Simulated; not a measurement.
# TiNbB8: one candidate of a structure search, part 2 of 4

The task: take a trial cell of TiNbB8 to zero force and stress.

DFT PBE+D3(BJ), scalar-relativistic, plane waves, PAW. Earlier steps stand in the parts before.

### Step 3. A loose first relaxation

Input file input.yaml:

```yaml
crystal:
  lattice:
    - [3.10508197, 0.0, 0.0]
    - [-1.55254098, 2.68907986, 0.0]
    - [0.0, 0.0, 12.5304918]
  atoms:
    - { symbol: Ti, position: [0.33333333, 0.66666667, 0.5] }
    - { symbol: Nb, position: [0.0, 0.0, 0.0] }
    - { symbol: B, position: [0.33333333, 0.66666667, 0.87189283] }
    - { symbol: B, position: [0.66666667, 0.33333333, 0.87189283] }
    - { symbol: B, position: [0.33333333, 0.66666667, 0.12810717] }
    - { symbol: B, position: [0.66666667, 0.33333333, 0.12810717] }
    - { symbol: B, position: [0.66666667, 0.33333333, 0.37231148] }
    - { symbol: B, position: [0.0, 0.0, 0.37231148] }
    - { symbol: B, position: [0.66666667, 0.33333333, 0.62768852] }
    - { symbol: B, position: [0.0, 0.0, 0.62768852] }
basis:
  ecutwfc: 420
kpoints:
  mp_grid: { grid: [6, 6, 2] }
hamiltonian:
  xc: pbe
  dispersion: d3bj
scf:
  occupations: { method: gaussian, width: 0.1 }
  lower_state_search: "off"
output:
  forces: true
  stress: true
  eigenvalues: true
relax:
  adjacent_minimum: "off"
  f_tol: 0.04
  max_steps: 70
  cell: { stress_tol: 0.4 }
```

The run is started by

```
$ dft run input.yaml --threads 1 --pin off --max-ram 2560MiB --backend cpu --events-out ev --progress --plain --runs-dir out
```

Log:

```text
Warning: RAYON_NUM_THREADS=1 ignored (pool sized by the plan → 1); use --threads N
Engine: dft, x86_64-unknown-linux-gnu
Pseudopotentials: kind: paw
Pseudopotential: Ti, paw, valence charge 12, recommended cutoff 420 eV (normal), Ti.paw
Pseudopotential: Nb, paw, valence charge 13, recommended cutoff 420 eV (normal), Nb.paw
Pseudopotential: B, paw, valence charge 3, recommended cutoff 420 eV (normal), B.paw
Functional definition: PBE
  parameter kappa = 0.804
  parameter beta = 0.06672455060314922
  exchange = pbe_x(kappa = kappa, mu = beta*pi^2/3)
  correlation = pbe_c(beta = beta)
Crystal: 10 atoms, lattice volume = 104.627 Å³
Basis set: ecut = 420 eV, 2033 PW (Γ), exchange–correlation on 48×48×180 points (8 copies of the dense FFT grid, shifted against one another)
Bands: 35, of which v1, the nominal top of the filled ones, is band 25 counted from 1 (24 counted from 0)
Symmetry: 12 space group operations
Space group: P-6m2 (ITA 187), of the structure as read, at distance tolerance 4.7e-5 Å
k-points: 14 of 72 (time reversal used)
Non-local potential: Ti, projectors of the file, l = 0: 3, l = 1: 2, l = 2: 3, l = 3: 1
Non-local potential: Nb, projectors of the file, l = 0: 3, l = 1: 2, l = 2: 2, l = 3: 1
Non-local potential: B, projectors of the file, l = 0: 2, l = 1: 2, l = 2: 1
PAW form: soft (Blöchl's): semilocal exchange-correlation on the pseudo side does not see the compensation charge
PAW one-centre angular grid: Ti, 590 points (default); XC on 64 Gauss nodes
PAW one-centre angular grid: Nb, 590 points (default); XC on 64 Gauss nodes
PAW one-centre angular grid: B, 110 points (default); XC on 64 Gauss nodes
Initial density: superposition of atomic densities (neutral atoms: chi_scale 0, normalization atom), corrected by the library's trained network
Initial wavefunctions: pseudopotential atomic-orbital guess
Functional: x = pbe(κ = 0.804, μ = 0.2195149727645171), c = pbe(β = 0.06672455060314922)
SCF iter   1: F=—  HF=-8302.325149 eV  |F-HF|=—  |Δ(HF+E_count)|=         —  Δρ=1.12e-2  dr2=1.58e0  ethr=1.77e-3  ⟨swp⟩=6.0  Hψ=2186  notcnv=0  defer=5
preconditioner: auto → Kerker (q_TF=auto, 2.404 Å⁻¹)  [metal: Δε(μ)=0.009 eV  Ē_g=7.617 eV  σ=0.100 eV  W_gap=0.05  n_scr=26 (ndim 8)  ℏωp=20.9 eV  f_vac=0.000  D(μ)=8.10/eV (n_scr^D=80)]
SCF iter   2: F=—  HF=-8302.261549 eV  |F-HF|=—  |Δ(HF+E_count)|=   6.36e-2  Δρ=6.93e-3  dr2=7.73e-1  ethr=1.77e-3  ⟨swp⟩=1.0  Hψ=602  notcnv=0  defer=6
SCF iter   3: F=—  HF=-8302.206950 eV  |F-HF|=—  |Δ(HF+E_count)|=   5.46e-2  Δρ=1.90e-3  dr2=1.35e-2  ethr=1.58e-3  ⟨swp⟩=2.0  Hψ=553  notcnv=0  defer=6
SCF iter   4: F=—  HF=-8302.206438 eV  |F-HF|=—  |Δ(HF+E_count)|=   5.12e-4  Δρ=4.29e-4  dr2=2.76e-4  ethr=2.75e-5  ⟨swp⟩=2.3  Hψ=753  notcnv=0  defer=35
SCF iter   5: F=—  HF=-8302.206497 eV  |F-HF|=—  |Δ(HF+E_count)|=   5.93e-5  Δρ=1.45e-4  dr2=4.75e-5  ethr=5.62e-7  ⟨swp⟩=2.4  Hψ=713  notcnv=0  defer=35
SCF iter   6: F=—  HF=-8302.206489 eV  |F-HF|=—  |Δ(HF+E_count)|=   7.93e-6  Δρ=4.97e-5  dr2=6.84e-6  ethr=9.70e-8  ⟨swp⟩=2.1  Hψ=582  notcnv=0  defer=35
SCF iter   7: F=—  HF=-8302.206491 eV  |F-HF|=—  |Δ(HF+E_count)|=   1.45e-6  Δρ=1.97e-5  dr2=4.30e-6  ethr=1.40e-8  ⟨swp⟩=2.0  Hψ=619  notcnv=0  defer=35
SCF iter   8: F=—  HF=-8302.206491 eV  |F-HF|=—  |Δ(HF+E_count)|=   2.71e-8  Δρ=6.93e-6  dr2=4.03e-7  ethr=8.78e-9  ⟨swp⟩=1.0  Hψ=448  notcnv=0  defer=35
SCF iter   9: F=-8302.206491 eV  HF=-8302.206491 eV  |F-HF|=2.36e-8  |Δ(HF+E_count)|=   2.06e-8  Δρ=2.01e-6  dr2=2.90e-8  ethr=2.04e-10  ⟨swp⟩=10.1  Hψ=1893  notcnv=0
SCF 1 converged in 9 iterations: F = -8302.206491 eV  dr2 = 2.90e-8
relax step   1: F+E_penalty+E_count = -8302.20649075 eV  Δ(F+E_penalty+E_count) = +0.000e0 eV  max|allowed force component| = 7.194e-1 eV/Å  Δτ_max = 0.0000 Å  P = -14.801 GPa  Ω = 104.627 Å³  (9 SCF iters, dr2 threshold 1.00e-7 eV, accepted)
Crystal: 10 atoms, lattice volume = 95.690 Å³
Basis set: ecut = 420 eV, 1839 PW (Γ), exchange–correlation on 48×48×180 points (8 copies of the dense FFT grid, shifted against one another)
Initial density: handed on by an earlier stage of this run
Initial wavefunctions: those handed on with the density
iter 1 solved again at ethr=1.56e-3 eV; its pass at ethr=3.10e-3 eV (dr2=7.65e-1 eV) is discarded
SCF iter   1: F=—  HF=-8303.067147 eV  |F-HF|=—  |Δ(HF+E_count)|=         —  Δρ=1.57e-2  dr2=7.66e-1  ethr=1.56e-3  ⟨swp⟩=1.5  Hψ=2552  notcnv=0
preconditioner: auto → Kerker (q_TF=auto, 2.440 Å⁻¹)  [metal: Δε(μ)=0.058 eV  Ē_g=8.009 eV  σ=0.100 eV  W_gap=0.30  n_scr=14 (ndim 8)  ℏωp=21.8 eV  f_vac=0.000  D(μ)=9.13/eV (n_scr^D=98)]
SCF iter   2: F=—  HF=-8303.002917 eV  |F-HF|=—  |Δ(HF+E_count)|=   6.42e-2  Δρ=9.50e-3  dr2=3.08e-1  ethr=1.56e-3  ⟨swp⟩=1.0  Hψ=490  notcnv=0
SCF iter   3: F=—  HF=-8302.957874 eV  |F-HF|=—  |Δ(HF+E_count)|=   4.50e-2  Δρ=1.52e-3  dr2=4.43e-3  ethr=6.28e-4  ⟨swp⟩=2.2  Hψ=563  notcnv=0
SCF iter   4: F=—  HF=-8302.957185 eV  |F-HF|=—  |Δ(HF+E_count)|=   6.89e-4  Δρ=8.18e-4  dr2=1.73e-3  ethr=9.04e-6  ⟨swp⟩=2.1  Hψ=725  notcnv=0
SCF iter   5: F=—  HF=-8302.957109 eV  |F-HF|=—  |Δ(HF+E_count)|=   7.60e-5  Δρ=2.04e-4  dr2=6.09e-5  ethr=3.53e-6  ⟨swp⟩=2.0  Hψ=685  notcnv=0
SCF iter   6: F=—  HF=-8302.957104 eV  |F-HF|=—  |Δ(HF+E_count)|=   5.34e-6  Δρ=4.70e-5  dr2=1.00e-5  ethr=1.24e-7  ⟨swp⟩=2.2  Hψ=678  notcnv=0
SCF iter   7: F=-8302.957104 eV  HF=-8302.957104 eV  |F-HF|=3.37e-7  |Δ(HF+E_count)|=   2.91e-7  Δρ=1.34e-5  dr2=5.05e-7  ethr=2.04e-9  ⟨swp⟩=6.1  Hψ=1990  notcnv=0
SCF 2 converged in 7 iterations: F = -8302.957104 eV  dr2 = 5.05e-7
relax step   2: F+E_penalty+E_count = -8302.95710406 eV  Δ(F+E_penalty+E_count) = -7.506e-1 eV  max|allowed force component| = 7.086e-1 eV/Å  Δτ_max = 0.1098 Å  P = -5.801 GPa  Ω = 95.690 Å³  energy of the carried Pulay correction = +1.114e-2 eV  (7 SCF iters, dr2 threshold 1.00e-6 eV, accepted)
Crystal: 10 atoms, lattice volume = 89.127 Å³
Basis set: ecut = 420 eV, 1717 PW (Γ), exchange–correlation on 48×48×180 points (8 copies of the dense FFT grid, shifted against one another)
iter 1 solved again at ethr=7.89e-4 eV; its pass at ethr=3.10e-3 eV (dr2=3.87e-1 eV) is discarded
SCF iter   1: F=—  HF=-8303.561618 eV  |F-HF|=—  |Δ(HF+E_count)|=         —  Δρ=1.45e-2  dr2=3.91e-1  ethr=7.89e-4  ⟨swp⟩=1.4  Hψ=2560  notcnv=0
preconditioner: auto → Kerker (q_TF=auto, 2.469 Å⁻¹)  [metal: Δε(μ)=0.012 eV  Ē_g=8.329 eV  σ=0.100 eV  W_gap=0.06  n_scr=26 (ndim 8)  ℏωp=22.6 eV  f_vac=0.000  D(μ)=8.48/eV (n_scr^D=92)]
SCF iter   2: F=—  HF=-8303.518670 eV  |F-HF|=—  |Δ(HF+E_count)|=   4.29e-2  Δρ=8.53e-3  dr2=1.45e-1  ethr=7.89e-4  ⟨swp⟩=1.0  Hψ=490  notcnv=0
SCF iter   3: F=—  HF=-8303.494733 eV  |F-HF|=—  |Δ(HF+E_count)|=   2.39e-2  Δρ=1.21e-3  dr2=4.42e-3  ethr=2.95e-4  ⟨swp⟩=1.9  Hψ=624  notcnv=0
SCF iter   4: F=—  HF=-8303.494806 eV  |F-HF|=—  |Δ(HF+E_count)|=   7.24e-5  Δρ=2.32e-4  dr2=1.18e-4  ethr=9.01e-6  ⟨swp⟩=1.6  Hψ=592  notcnv=0
SCF iter   5: F=—  HF=-8303.494808 eV  |F-HF|=—  |Δ(HF+E_count)|=   2.29e-6  Δρ=6.89e-5  dr2=1.22e-5  ethr=2.41e-7  ⟨swp⟩=2.1  Hψ=673  notcnv=0
SCF iter   6: F=-8303.494807 eV  HF=-8303.494807 eV  |F-HF|=3.04e-7  |Δ(HF+E_count)|=   1.05e-6  Δρ=1.29e-5  dr2=3.89e-7  ethr=2.04e-9  ⟨swp⟩=5.1  Hψ=2161  notcnv=0
SCF 3 converged in 6 iterations: F = -8303.494807 eV  dr2 = 3.89e-7
relax step   3: F+E_penalty+E_count = -8303.49480667 eV  Δ(F+E_penalty+E_count) = -5.377e-1 eV  max|allowed force component| = 1.169e0 eV/Å  Δτ_max = 0.1063 Å  P = +0.454 GPa  Ω = 89.127 Å³  energy of the carried Pulay correction = +1.998e-2 eV  (6 SCF iters, dr2 threshold 1.00e-6 eV, accepted)
[... from here on, the SCF cycles and remarks between the steps are left out ...]
relax step   4: F+E_penalty+E_count = -8304.06789957 eV  Δ(F+E_penalty+E_count) = -5.731e-1 eV  max|allowed force component| = 1.663e0 eV/Å  Δτ_max = 0.1176 Å  P = +4.906 GPa  Ω = 83.895 Å³  energy of the carried Pulay correction = +2.747e-2 eV  (7 SCF iters, dr2 threshold 1.00e-6 eV, accepted)
relax step   5: F+E_penalty+E_count = -8304.38561951 eV  Δ(F+E_penalty+E_count) = -3.177e-1 eV  max|allowed force component| = 7.367e-1 eV/Å  Δτ_max = 0.1587 Å  P = +11.228 GPa  Ω = 79.191 Å³  energy of the carried Pulay correction = +3.457e-2 eV  (7 SCF iters, dr2 threshold 1.00e-6 eV, accepted)
relax step   6: F+E_penalty+E_count = -8304.53592260 eV  Δ(F+E_penalty+E_count) = -1.503e-1 eV  max|allowed force component| = 1.044e0 eV/Å  Δτ_max = 0.2000 Å  P = +2.929 GPa  Ω = 83.252 Å³  energy of the carried Pulay correction = +2.842e-2 eV  (7 SCF iters, dr2 threshold 1.00e-6 eV, accepted)
relax step   7: F+E_penalty+E_count = -8304.65762180 eV  Δ(F+E_penalty+E_count) = -1.217e-1 eV  max|allowed force component| = 1.937e-1 eV/Å  Δτ_max = 0.1114 Å  P = -3.681 GPa  Ω = 84.616 Å³  energy of the carried Pulay correction = +2.641e-2 eV  (6 SCF iters, dr2 threshold 1.00e-6 eV, accepted)
relax step   8: F+E_penalty+E_count = -8304.68213734 eV  Δ(F+E_penalty+E_count) = -2.452e-2 eV  max|allowed force component| = 8.068e-2 eV/Å  Δτ_max = 0.0295 Å  P = +0.143 GPa  Ω = 83.365 Å³  energy of the carried Pulay correction = +2.825e-2 eV  (6 SCF iters, dr2 threshold 1.00e-6 eV, accepted)
relax step   9: F+E_penalty+E_count = -8304.68370863 eV  Δ(F+E_penalty+E_count) = -1.571e-3 eV  max|allowed force component| = 1.891e-2 eV/Å  Δτ_max = 0.0110 Å  P = +0.001 GPa  Ω = 83.412 Å³  energy of the carried Pulay correction = +2.818e-2 eV  (6 SCF iters, dr2 threshold 1.00e-6 eV, accepted)
relax step  10: F+E_penalty+E_count = -8304.67243953 eV  Δ(F+E_penalty+E_count) = +1.127e-2 eV  max|allowed force component| = 1.924e-2 eV/Å  Δτ_max = 0.0000 Å  P = -0.169 GPa  Ω = 83.412 Å³  stress off target by 4.04e-1 GPa  SCF on the basis re-selected at this cell (its energy is not comparable with the rows above)  (6 SCF iters)
relax step  11: F+E_penalty+E_count = -8304.67263013 eV  Δ(F+E_penalty+E_count) = -1.906e-4 eV  max|allowed force component| = 2.448e-3 eV/Å  Δτ_max = 0.0018 Å  P = -0.022 GPa  Ω = 83.366 Å³  energy of the carried Pulay correction = +6.174e-5 eV  (6 SCF iters, dr2 threshold 4.07e-7 eV, accepted)
iter 1 solved again at ethr=2.55e-8 eV; its pass at ethr=3.10e-3 eV (dr2=1.25e-5 eV) is discarded
SCF iter   1: F=—  HF=-8304.672601 eV  |F-HF|=—  |Δ(HF+E_count)|=         —  Δρ=6.59e-7  dr2=3.29e-10  ethr=2.55e-8  ⟨swp⟩=3.1  Hψ=3475  notcnv=0
eigensolver tolerance schedule: the retry pair's looser diagonalisation over-reported the residual by 37999.13 of it (diagonalisation noise at 0.46 of the residual, at the tolerance the schedule requests for it); recorded, not acted on — ethr = c·dr2/N_el stays at c = 1.0e-1
preconditioner: auto → Kerker (q_TF=auto, 2.497 Å⁻¹)  [metal: Δε(μ)=0.072 eV  Ē_g=8.525 eV  σ=0.100 eV  W_gap=0.38  n_scr=26 (ndim 8)  ℏωp=23.4 eV  f_vac=0.000  D(μ)=7.26/eV (n_scr^D=78)]
SCF iter   2: F=—  HF=-8304.672630 eV  |F-HF|=—  |Δ(HF+E_count)|=   2.93e-5  Δρ=3.04e-7  dr2=4.54e-11  ethr=1.00e-12  ⟨swp⟩=3.0  Hψ=1144  notcnv=0
iter 3 did not close the SCF: its close was put off for the readings that it lacked (scf_convergence_deferred on its scf_iter line)
SCF iter   3: F=-8304.672630 eV  HF=-8304.672630 eV  |F-HF|=9.09e-12  |Δ(HF+E_count)|=  1.82e-12  Δρ=2.11e-7  dr2=2.41e-11  ethr=1.00e-12  ⟨swp⟩=1.0  Hψ=490  notcnv=0
iter 4 did not close the SCF: its close was put off for the readings that it lacked (scf_convergence_deferred on its scf_iter line)
SCF iter   4: F=-8304.672630 eV  HF=-8304.672630 eV  |F-HF|=1.82e-12  |Δ(HF+E_count)|=  1.82e-12  Δρ=6.12e-8  dr2=2.63e-12  ethr=1.00e-12  ⟨swp⟩=1.0  Hψ=490  notcnv=0
iter 5 did not close the SCF: its close was put off for the readings that it lacked (scf_convergence_deferred on its scf_iter line)
SCF iter   5: F=-8304.672630 eV  HF=-8304.672630 eV  |F-HF|=1.82e-12  |Δ(HF+E_count)|=  1.82e-12  Δρ=5.45e-8  dr2=1.75e-12  ethr=1.00e-12  ⟨swp⟩=1.0  Hψ=490  notcnv=0
iter 6 did not close the SCF: its close was put off for the readings that it lacked (scf_convergence_deferred on its scf_iter line)
SCF iter   6: F=-8304.672630 eV  HF=-8304.672630 eV  |F-HF|=3.64e-12  |Δ(HF+E_count)|=  1.82e-12  Δρ=3.57e-8  dr2=8.35e-13  ethr=1.00e-12  ⟨swp⟩=1.0  Hψ=490  notcnv=0
SCF iter   7: F=-8304.672630 eV  HF=-8304.672630 eV  |F-HF|=0.00e0  |Δ(HF+E_count)|=    0.00e0  Δρ=2.64e-8  dr2=4.68e-13  ethr=1.00e-12  ⟨swp⟩=1.1  Hψ=1061  notcnv=0
SCF 12 converged in 7 iterations: F = -8304.672630 eV  dr2 = 4.68e-13
relax step  12: F+E_penalty+E_count = -8304.67263013 eV  Δ(F+E_penalty+E_count) = -1.637e-11 eV  max|allowed force component| = 2.449e-3 eV/Å  Δτ_max = 0.0000 Å  P = -0.023 GPa  Ω = 83.366 Å³  stress off target by 7.10e-2 GPa  SCF on the basis re-selected at this cell (its energy is not comparable with the rows above)  (7 SCF iters)
basis re-selected at this cell: Δ(F+E_penalty+E_count) = -1.637e-11 eV, ΔP = -0.001 GPa vs the last step (what re-selecting the basis moved, of the pressure what is left beyond the Pulay correction that the steps carried, after the strain that the cell walked since its last selection, with what the two solves' SCF thresholds leave and, on support functions, any second-order correction that the steps lacked; it is no measure of the basis error at this ecutwfc). This SCF's stress stands 7.10e-2 GPa from its target on what of the cell is left free (relax.cell.stress_tol is 4.00e-1 GPa) and its largest allowed force component is 2.45e-3 eV/Å (relax.f_tol is 4.00e-2 eV/Å): within both
SCF converged after 7 iterations
Free energy (F): -8304.672630 eV
Harris-Foulkes:  -8304.672630 eV  (|F-HF|=0.00e0)
Internal energy: -8304.636309 eV  (E = F + TS)
E sigma→0 (E₀):  -8304.654470 eV
Entropy (-TS):   -0.036321 eV (-3.632 meV/atom)
Fermi energy:    13.770128 eV
--- Per-component energies (eV) ---
  E_band       = -123.072465
  E_kinetic    = 1067.835261
  E_local      = -2077.119633  (includes V_loc(G=0)·N_el)
  E_nonlocal   = 217.552905
  E_hartree    = 807.860613
  E_xc         = -535.608253
  E_vxc        = -647.608869  (∫ρ·V_xc dr)
  E_paw        = -4749.582920  (= ΣΔE_a)
  E_vpaw       = -299.453452  (= ΣTr[D̂ρ^β])
  E_aug_tail   = 0.000099  (compensation charges beyond the density's cutoff)
  E_ewald      = -3032.240860
  E_disp       = -3.333523  (pairwise vdW)
  E_smearing   = -0.036321  (= −TS)
  E_closure    = 0.000000  (closes the sum)
  Σ components = -8304.672630   (vs F -8304.672630, Δ=0.00e0)
--- Forces (eV/Å), atoms counted from 1 ---
  atom   1  Ti    -0.00000000     0.00000000     0.00000000
  atom   2  Nb     0.00000000    -0.00000000     0.00000000
  atom   3  B      0.00000000    -0.00000000    -0.00244899
  atom   4  B     -0.00000000     0.00000000    -0.00008324
  atom   5  B      0.00000000    -0.00000000     0.00244899
  atom   6  B     -0.00000000     0.00000000     0.00008324
  atom   7  B      0.00000000    -0.00000000     0.00218510
  atom   8  B     -0.00000000     0.00000000    -0.00035051
  atom   9  B      0.00000000    -0.00000000    -0.00218510
  atom  10  B     -0.00000000     0.00000000     0.00035051
  max |Σ_I F_I| component: 5.13e-16 eV/Å
--- Stress (GPa, compression-positive) ---
        0.000726       0.000000       0.000000
        0.000000       0.000726       0.000000
        0.000000       0.000000      -0.070987
  P = ⅓ Tr σ = -0.0232 GPa (-0.232 kbar)
--- Band table (eV; the first three rows and the last of 14) ---
  k-point 0: bands = ["-43.1755", "-41.5455", "-19.5720", "-19.2930", "-19.2930", "-17.8506", "-17.2433", "-17.2433", "-0.1601", "0.6715", "1.8388", "4.0537", "5.8685", "9.4424", "9.8367", "10.9807", "10.9807", "11.5802", "11.5802", "13.0362", "13.0362", "13.0654", "13.6293", "13.6293", "14.1026", "14.1026", "14.7212", "14.7212", "15.9108", "15.9108", "16.4953", "16.9771", "17.1402", "17.1402", "19.0095"]
  k-point 1: bands = ["-43.1755", "-41.5455", "-19.5720", "-19.2930", "-19.2930", "-17.8507", "-17.2433", "-17.2433", "0.1156", "0.1654", "2.8234", "2.8913", "7.3290", "7.4164", "11.0106", "11.0106", "11.4882", "11.4983", "11.4983", "12.2612", "13.3058", "13.3058", "13.6267", "13.6267", "14.0573", "14.0573", "14.2742", "14.2742", "16.4473", "16.4473", "16.7626", "16.8506", "16.9470", "16.9470", "19.0938"]
  k-point 2: bands = ["-43.1611", "-41.5164", "-19.5503", "-19.4027", "-19.3175", "-17.8039", "-17.4784", "-17.2954", "0.3584", "1.0683", "2.4132", "4.2256", "6.5348", "9.1976", "9.5963", "10.1236", "10.4418", "10.6087", "11.0013", "11.1559", "11.7777", "11.9416", "12.2209", "12.8571", "14.2326", "14.5870", "15.3582", "15.7246", "15.8219", "16.0215", "16.4467", "16.5818", "17.0604", "17.7873", "19.4810"]
  k-point 13: bands = ["-43.1107", "-41.4132", "-19.5990", "-19.5816", "-19.4737", "-17.8819", "-17.8621", "-17.6368", "4.4815", "4.7543", "5.1182", "5.6315", "5.7347", "5.7727", "6.4170", "6.7872", "7.7044", "7.7128", "8.4944", "8.6140", "10.3945", "10.5795", "11.9407", "12.1264", "13.0789", "13.8110", "14.9774", "15.2763", "16.0017", "16.3301", "18.1710", "18.4116", "18.7708", "18.8433", "20.5857"]
--- Relaxed structure (10 steps of the walk, 10 accepted, 2 SCFs on fresh bases) ---
  F+E_penalty+E_count = -8304.67263013 eV   max|allowed force component| = 2.449e-3 eV/Å   (the final SCF, on the basis selected at the relaxed cell)
  cell:  # Å, volume = 83.3656 Å³
    - [3.030373231136897, -2.817295597873841e-9, 0.0]
    - [-1.5151866131285991, 2.6243802025215337, 0.0]
    - [0.0, 0.0, 10.482475878848282]
  atoms:
    - { symbol: Ti, position: [0.3333333333333333, 0.6666666666666665, 0.49999999999999994] }
    - { symbol: Nb, position: [-3.071617083324195e-17, 1.110223030829011e-17, 5.987537563050551e-19] }
    - { symbol: B, position: [0.3333333333333333, 0.6666666666666665, 0.8516281901622341] }
    - { symbol: B, position: [0.6666666666666667, 0.33333333333333326, 0.8327386562957237] }
    - { symbol: B, position: [0.3333333333333333, 0.6666666666666665, 0.14837180983776557] }
    - { symbol: B, position: [0.6666666666666667, 0.33333333333333326, 0.16726134370427576] }
    - { symbol: B, position: [0.6666666666666667, 0.33333333333333326, 0.3425104462502376] }
    - { symbol: B, position: [-3.071617083324195e-17, 1.110223030829011e-17, 0.3692250767784624] }
    - { symbol: B, position: [0.6666666666666667, 0.33333333333333326, 0.6574895537497623] }
    - { symbol: B, position: [-3.071617083324195e-17, 1.110223030829011e-17, 0.6307749232215373] }
```

It took 1.8 min on 1 thread of Intel Xeon at 2.50GHz (Skylake/Cascade Lake), shared host; peak memory 0.4 GiB.

The steps of the relaxation:

| step | energy from step 1 (eV/cell) | largest force component (eV/Å) | pressure (GPa) | volume (Å³) |
| --- | --- | --- | --- | --- |
| 1 | 0.0000 | 0.7194 | -14.80 | 104.63 |
| 2 | -0.7506 | 0.7086 | -5.80 | 95.69 |
| 3 | -1.2883 | 1.1687 | 0.45 | 89.13 |
| 4 | -1.8614 | 1.6632 | 4.91 | 83.90 |
| 5 | -2.1791 | 0.7367 | 11.23 | 79.19 |
| 6 | -2.3294 | 1.0444 | 2.93 | 83.25 |
| 7 | -2.4511 | 0.1937 | -3.68 | 84.62 |
| 8 | -2.4756 | 0.0807 | 0.14 | 83.37 |
| 9 | -2.4772 | 0.0189 | 0.00 | 83.41 |
| 10 | -2.4659 | 0.0192 | -0.17 | 83.41 |
| 11 | -2.4661 | 0.0024 | -0.02 | 83.37 |
| 12 | -2.4661 | 0.0024 | -0.02 | 83.37 |

Step 1 is the start. Steps 10, 12 each repeat the geometry before them on a plane-wave basis chosen anew, so the energy can jump there without any move.

|  | before | after | change |
| --- | --- | --- | --- |
| a (Å) | 3.105 | 3.030 | -2.4 % |
| b (Å) | 3.105 | 3.030 | -2.4 % |
| c (Å) | 12.530 | 10.482 | -16.3 % |
| volume (Å³/atom) | 10.46 | 8.34 | -20.3 % |
| shortest distance (Å) | 1.793 | 1.761 | -1.8 % |
| space group (0.01 Å) | P-6m2 | P-6m2 | same |

The run keeps the 12 symmetry operations of the start, so it could not have lowered the symmetry.

[end of part 2 of 4]
